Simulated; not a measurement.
# H₂ on a two-dimensional sheet of InSb of the honeycomb type: a line through a two-coordinate scan, part 3 of 4

Aim: follow the energy of H₂ on a two-dimensional sheet of InSb of the honeycomb type (2 atoms of substrate and one adsorbate in a 1 × 1 cell) along one coordinate, distance H3-H4, with the other held at height of the H2 axis above the plane of In1 = 1.73 Å.

DFT PBE+D3(BJ), scalar-relativistic, plane waves, PAW.

## 9. Changing settings: dr2_threshold 1.0e-09, ecutwfc left out

Input file input.yaml:

```yaml
crystal:
  lattice:
    - [4.6453219063, 0.0, 0.0]
    - [-2.3226609532, 4.0229667796, 0.0]
    - [0.0, 0.0, 18.7745581424]
  atoms:
    - { symbol: In, position: [0.3333333333, 0.6666666667, 0.2543100139] }
    - { symbol: Sb, position: [0.6666666667, 0.3333333333, 0.2130542817] }
    - { symbol: H, position: [0.1858081463, 0.5929044771, 0.3464559908] }
    - { symbol: H, position: [-0.1858081463, 0.4070955229, 0.3464559908] }
kpoints:
  mp_grid: { grid: [6, 6, 1] }
hamiltonian:
  xc: pbe
  pseudopotentials: { kind: paw, paw: { folder: soft_1 } }
  dispersion: d3bj
scf:
  occupations: { method: gaussian, width: 0.05 }
  convergence: { dr2_threshold: 1.0e-09 }
output:
  forces: true
  eigenvalues: true
efield:
  axis: 3
  dipole_correction: true
  ramp_width: 0.04
```

Command:

```
> dft run input.yaml --threads 1 --pin off --max-ram 3072MiB --backend cpu --events-out ev --progress --plain --runs-dir out
```

Log:

```text
Warning: the atoms were moved onto the symmetric positions of the space group found under crystal.symmetry.tolerance 1.0e-5 (fractional; no operation is sought that the atoms, as they stand in a round, miss by more than twice it, and no atom is moved by as much as it), and the run uses the moved positions. Before a round's move an operation carried an atom to 3.75e-6 Å from where it should land, the largest such distance. Atom 2 (counting from 0) moved farthest, by 1.88e-6 Å; the longest move in fractions of the cell, of whichever atom, is 0.04 of the tolerance, in 1 round. To run the atoms as typed, lower crystal.symmetry.tolerance until the operations that they miss are no longer found, or set crystal.symmetry.detect: false (a key that needs symmetry detection or time reversal refuses this as the deck is read). The positions used, in the order of the run's atom list: position: [0.3333333333, 0.6666666666500001, 0.2543100139]; position: [0.6666666667, 0.33333333335, 0.2130542817]; position: [0.1858081463, 0.5929040731499999, 0.3464559908]; position: [-0.1858081463, 0.40709592685, 0.3464559908]; The lattice was moved too: crystal.lattice keeps the space group found at crystal.symmetry.tolerance 1.0e-5 only nearly: the operation that it misses by the most changes a squared length by the fraction 1.77e-11. The run uses the lattice that is a stretch of the typed one, with no rotation, onto the one that keeps every operation to a double's rounding (on a very oblique basis the stretch itself rounds by more); the deck's lattice vector that moved farthest moved by 2.05e-11 Å. To run the lattice as typed, set crystal.symmetry.detect: false, as for the atoms. crystal.lattice made exact, in Å and degrees: [[4.645321906282237, 1.0255863018275766e-11, 0.0], [-2.3226609531822366, 4.022966779610256, 0.0], [0.0, 0.0, 18.7745581424]]. Pasted over the deck's crystal.lattice, beside positions in fractional coordinates, it runs the same cell (given as lengths and angles, that cell in the form's own orientation, a rigid turn of the misfit's size from the one run here, for which a checkpoint.post_process_only pass over this run's state can be refused: where this run relaxes nothing, give such a pass this deck's own crystal.lattice, as typed; behind a relaxation, as crystal.lattice, the state's own cell, identity.cell in its checkpoint.json), and a matrix so pasted ends this notice, except on a very skew basis of the lattice, where the rounding of the pasted numbers themselves can read as a misfit: the cell is then moved again, and that move is told again. The lattice as run is in this notice's lattice.as_run_ang field (Run.prep()["deck_notices"] in Python, the deck_notice line of an events file, deck_notices of dft run --dry-run=json, or deck_notices in record.json in the deck's checkpoint.write directory).
Warning: RAYON_NUM_THREADS=1 ignored (pool sized by the plan → 1); use --threads N
Engine: dft, x86_64-unknown-linux-gnu
Pseudopotentials: kind: paw
Pseudopotential: In, paw, valence charge 13, recommended cutoff 420 eV (normal), <dir>
Pseudopotential: Sb, paw, valence charge 15, recommended cutoff 420 eV (normal), <dir>
Pseudopotential: H, paw, valence charge 1, recommended cutoff 420 eV (normal), <dir>
Functional definition: PBE
  parameter kappa = 0.804
  parameter beta = 0.06672455060314922
  exchange = pbe_x(kappa = kappa, mu = beta*pi^2/3)
  correlation = pbe_c(beta = beta)
Crystal: 4 atoms, lattice volume = 350.858 Å³
Basis set: ecut = 420 eV, 6849 PW (Γ), exchange–correlation on 64×64×256 points (8 copies of the dense FFT grid, shifted against one another)
Bands: 19, of which v1, the nominal top of the filled ones, is band 15 counted from 1 (14 counted from 0)
Symmetry: 2 space group operations
Space group: Cm (ITA 8), of the structure as read, at distance tolerance 7.1e-5 Å
k-points: 13 of 36 (time reversal used)
Non-local potential: In, projectors of the file, l = 0: 2, l = 1: 2, l = 2: 2, l = 3: 1
Non-local potential: Sb, projectors of the file, l = 0: 2, l = 1: 2, l = 2: 2, l = 3: 1
Non-local potential: H, projectors of the file, l = 0: 2, l = 1: 1
PAW form: soft (Blöchl's): semilocal exchange-correlation on the pseudo side does not see the compensation charge
PAW one-centre angular grid: In, 590 points (default); XC on 64 Gauss nodes
PAW one-centre angular grid: Sb, 590 points (default); XC on 64 Gauss nodes
PAW one-centre angular grid: H, 110 points (default); XC on 64 Gauss nodes
Initial wavefunctions: pseudopotential atomic-orbital guess
Functional: x = pbe(κ = 0.804, μ = 0.2195149727645171), c = pbe(β = 0.06672455060314922)
SCF iter   1: F=—  HF=-12112.123539 eV  |F-HF|=—  |Δ(HF+E_count)|=         —  Δρ=1.77e-2  dr2=1.85e0  ethr=3.10e-3  p=0.000 e·Å  D=1.71e-6 V/Å  ΔV_dip=-0.00 eV  dr2_dipole=1.64e-1  V_vac-E_F(+/−)=5.81/5.81 eV  ⟨swp⟩=8.0  Hψ=1554  notcnv=0
efield: sawtooth ramp at fractional position 0.7598 (placed from the atoms, in the widest stretch of the axis that holds none; the zero of the levels goes with the place), width 0.0400; the density the first Hamiltonian is built on has a dipole p = 0.000 e·Å; the dipole correction subtracts the counter field D = 1.71e-6 V/Å, which shifts the + side's vacuum level by -0.00 eV against the − side's; the planar-averaged density in the ramp window peaks in size at 2.1e-6 e/Å³
preconditioner: auto → Resta (q_TF=auto, 1.811 Å⁻¹)  ε∞=1.5  [insulator: Δε(μ)=0.221 eV  Ē_g=12.068 eV  σ=0.050 eV  W_gap=1.00  n_scr=40 (ndim 8)  ℏωp=8.9 eV  f_vac=0.679  D(μ)=0.01/eV (n_scr^D=0)  ε∞_Penn≈1.5  vacuum switching on, ρ_ref=1.1e-2 e/Å³]
SCF iter   2: F=—  HF=-12112.182671 eV  |F-HF|=—  |Δ(HF+E_count)|=   5.91e-2  Δρ=1.25e-2  dr2=3.07e0  ethr=3.10e-3  p=-0.276 e·Å  D=-1.42e-1 V/Å  ΔV_dip=2.67 eV  dr2_dipole=7.30e-1  V_vac-E_F(+/−)=6.88/4.21 eV  ⟨swp⟩=3.8  Hψ=579  notcnv=0
preconditioner: auto → LDOS  [metal: Δε(μ)=0.049 eV  Ē_g=12.277 eV  σ=0.050 eV  W_gap=0.46  n_scr=40 (ndim 8)  ℏωp=8.9 eV  f_vac=0.690  D(μ)=1.82/eV (n_scr^D=4)  β→1.0]
SCF iter   3: F=—  HF=-12111.738513 eV  |F-HF|=—  |Δ(HF+E_count)|=   4.44e-1  Δρ=4.58e-3  dr2=1.13e-1  ethr=3.10e-3  p=-0.063 e·Å  D=-3.26e-2 V/Å  ΔV_dip=0.61 eV  dr2_dipole=5.06e-3  V_vac-E_F(+/−)=5.61/5.00 eV  ⟨swp⟩=3.5  Hψ=567  notcnv=0
SCF iter   4: F=—  HF=-12111.724700 eV  |F-HF|=—  |Δ(HF+E_count)|=   1.38e-2  Δρ=1.31e-3  dr2=1.18e-2  ethr=3.75e-4  p=-0.064 e·Å  D=-3.30e-2 V/Å  ΔV_dip=0.62 eV  dr2_dipole=1.21e-3  V_vac-E_F(+/−)=5.33/4.71 eV  ⟨swp⟩=4.0  Hψ=486  notcnv=0
SCF iter   5: F=—  HF=-12111.722918 eV  |F-HF|=—  |Δ(HF+E_count)|=   1.78e-3  Δρ=4.05e-4  dr2=7.21e-4  ethr=3.93e-5  p=-0.055 e·Å  D=-2.86e-2 V/Å  ΔV_dip=0.54 eV  dr2_dipole=1.40e-5  V_vac-E_F(+/−)=5.22/4.68 eV  ⟨swp⟩=2.1  Hψ=438  notcnv=0
SCF iter   6: F=—  HF=-12111.723124 eV  |F-HF|=—  |Δ(HF+E_count)|=   2.06e-4  Δρ=1.35e-4  dr2=6.53e-5  ethr=2.40e-6  p=-0.053 e·Å  D=-2.72e-2 V/Å  ΔV_dip=0.51 eV  dr2_dipole=4.61e-7  V_vac-E_F(+/−)=5.17/4.66 eV  ⟨swp⟩=2.0  Hψ=389  notcnv=0
SCF iter   7: F=—  HF=-12111.723137 eV  |F-HF|=—  |Δ(HF+E_count)|=   1.35e-5  Δρ=3.63e-5  dr2=3.64e-6  ethr=2.18e-7  p=-0.052 e·Å  D=-2.70e-2 V/Å  ΔV_dip=0.51 eV  dr2_dipole=3.80e-8  V_vac-E_F(+/−)=5.17/4.66 eV  ⟨swp⟩=2.1  Hψ=392  notcnv=0
SCF iter   8: F=—  HF=-12111.723145 eV  |F-HF|=—  |Δ(HF+E_count)|=   8.27e-6  Δρ=9.46e-6  dr2=2.30e-7  ethr=1.21e-8  p=-0.052 e·Å  D=-2.70e-2 V/Å  ΔV_dip=0.51 eV  dr2_dipole=3.24e-10  V_vac-E_F(+/−)=5.16/4.66 eV  ⟨swp⟩=2.0  Hψ=377  notcnv=0
SCF iter   9: F=—  HF=-12111.723198 eV  |F-HF|=—  |Δ(HF+E_count)|=   5.22e-5  Δρ=2.42e-6  dr2=1.78e-8  ethr=7.66e-10  p=-0.052 e·Å  D=-2.70e-2 V/Å  ΔV_dip=0.51 eV  dr2_dipole=1.41e-11  V_vac-E_F(+/−)=5.16/4.66 eV  ⟨swp⟩=2.9  Hψ=451  notcnv=0
SCF iter  10: F=—  HF=-12111.723198 eV  |F-HF|=—  |Δ(HF+E_count)|=   7.65e-8  Δρ=6.54e-7  dr2=3.16e-9  ethr=5.93e-11  p=-0.052 e·Å  D=-2.70e-2 V/Å  ΔV_dip=0.51 eV  dr2_dipole=5.74e-10  V_vac-E_F(+/−)=5.16/4.66 eV  ⟨swp⟩=2.0  Hψ=443  notcnv=0
SCF iter  11: F=-12111.723198 eV  HF=-12111.723198 eV  |F-HF|=1.26e-9  |Δ(HF+E_count)|=   1.20e-8  Δρ=1.73e-7  dr2=1.83e-10  ethr=3.33e-12  p=-0.052 e·Å  D=-2.70e-2 V/Å  ΔV_dip=0.51 eV  dr2_dipole=2.36e-11  V_vac-E_F(+/−)=5.16/4.66 eV  ⟨swp⟩=6.7  Hψ=1185  notcnv=0
SCF 1 converged in 11 iterations: F = -12111.723198 eV  dr2 = 1.83e-10
SCF converged after 11 iterations
Free energy (F): -12111.723198 eV
Harris-Foulkes:  -12111.723198 eV  (|F-HF|=1.26e-9)
Internal energy: -12111.722344 eV  (E = F + TS)
E sigma→0 (E₀):  -12111.722771 eV
Entropy (-TS):   -0.000854 eV (-0.213 meV/atom)
Fermi energy:    -2.448042 eV
Dipole field:    D = -0.026993 V/Å  (p = -0.052339 e·Å, saw-weighted, corrected)
Work function:   Φ+ = 5.1642 eV   Φ− = 4.6574 eV
Levels:          The Fermi level and band energies are counted from a zero that moves with the ramp; work functions are not
--- Per-component energies (eV) ---
  E_band       = -539.360465
  E_kinetic    = 403.491396
  E_local      = -12894.924367  (includes V_loc(G=0)·N_el)
  E_nonlocal   = 718.325782
  E_hartree    = 6035.182129
  E_xc         = -256.176485
  E_vxc        = -198.607387  (∫ρ·V_xc dr)
  E_paw        = -8754.961753  (= ΣΔE_a)
  E_vpaw       = -637.403568  (= ΣTr[D̂ρ^β])
  E_aug_tail   = -0.001243  (compensation charges beyond the density's cutoff)
  E_efield     = 0.000706  (sawtooth field / dipole correction)
  E_vefield    = -0.605664  (∫n·V_field dr)
  E_ewald      = 2637.743831
  E_disp       = -0.402341  (pairwise vdW)
  E_smearing   = -0.000854  (= −TS)
  E_closure    = 0.000000  (closes the sum)
  Σ components = -12111.723198   (vs F -12111.723198, Δ=0.00e0)
--- Forces (eV/Å), atoms counted from 1 ---
  atom   1  In     0.35887025     0.20719384     0.46203652
  atom   2  Sb    -0.61135003    -0.35296310     0.32919086
  atom   3  H     -0.64568390    -0.37278577     0.65495947
  atom   4  H      0.89816206     0.51855411    -1.44618734
  max |Σ_I F_I| component: 1.61e-6 eV/Å
--- Band table (eV; the first three rows and the last of 13) ---
  k-point 0: bands = ["-30.8370", "-30.8276", "-30.7837", "-30.7674", "-30.7629", "-16.7939", "-16.7699", "-16.7627", "-16.6624", "-16.6328", "-12.2327", "-7.4482", "-3.4042", "-2.8043", "-2.7676", "-2.4036", "-0.2543", "1.2971", "1.3409"]
  k-point 1: bands = ["-30.8371", "-30.8273", "-30.7836", "-30.7674", "-30.7628", "-16.8007", "-16.7672", "-16.7552", "-16.6610", "-16.6352", "-12.0331", "-7.4362", "-4.8357", "-3.2524", "-2.5188", "-1.9784", "0.0530", "1.4242", "1.9264"]
  k-point 2: bands = ["-30.8375", "-30.8269", "-30.7833", "-30.7674", "-30.7628", "-16.8147", "-16.7633", "-16.7388", "-16.6586", "-16.6392", "-11.5191", "-7.7497", "-5.9974", "-3.7109", "-2.8058", "-1.9051", "-0.1927", "1.9973", "2.6945"]
  k-point 12: bands = ["-30.8366", "-30.8278", "-30.7828", "-30.7685", "-30.7619", "-16.8079", "-16.7749", "-16.7383", "-16.6560", "-16.6361", "-11.0641", "-8.5202", "-5.5194", "-4.1330", "-3.9295", "-1.0348", "-0.6989", "2.0089", "3.4336"]
```

Wall time 6.6 s (1 thread of Intel Xeon Platinum 8488C (Sapphire Rapids), shared host); peak memory 0.52 GiB.

```
    run     ending  energy change  gap (eV)  force (eV/Å)  cycles   time
 step 8  converged              0      0.12          1.78       9  6.1 s
variant  converged   0.0 meV/atom      0.12          1.78      11  6.6 s
```

Same state: the changed convergence setting leaves the energy within 0.5 meV/atom. Cost: 11 SCF cycles against 9.

[end of part 3 of 4]
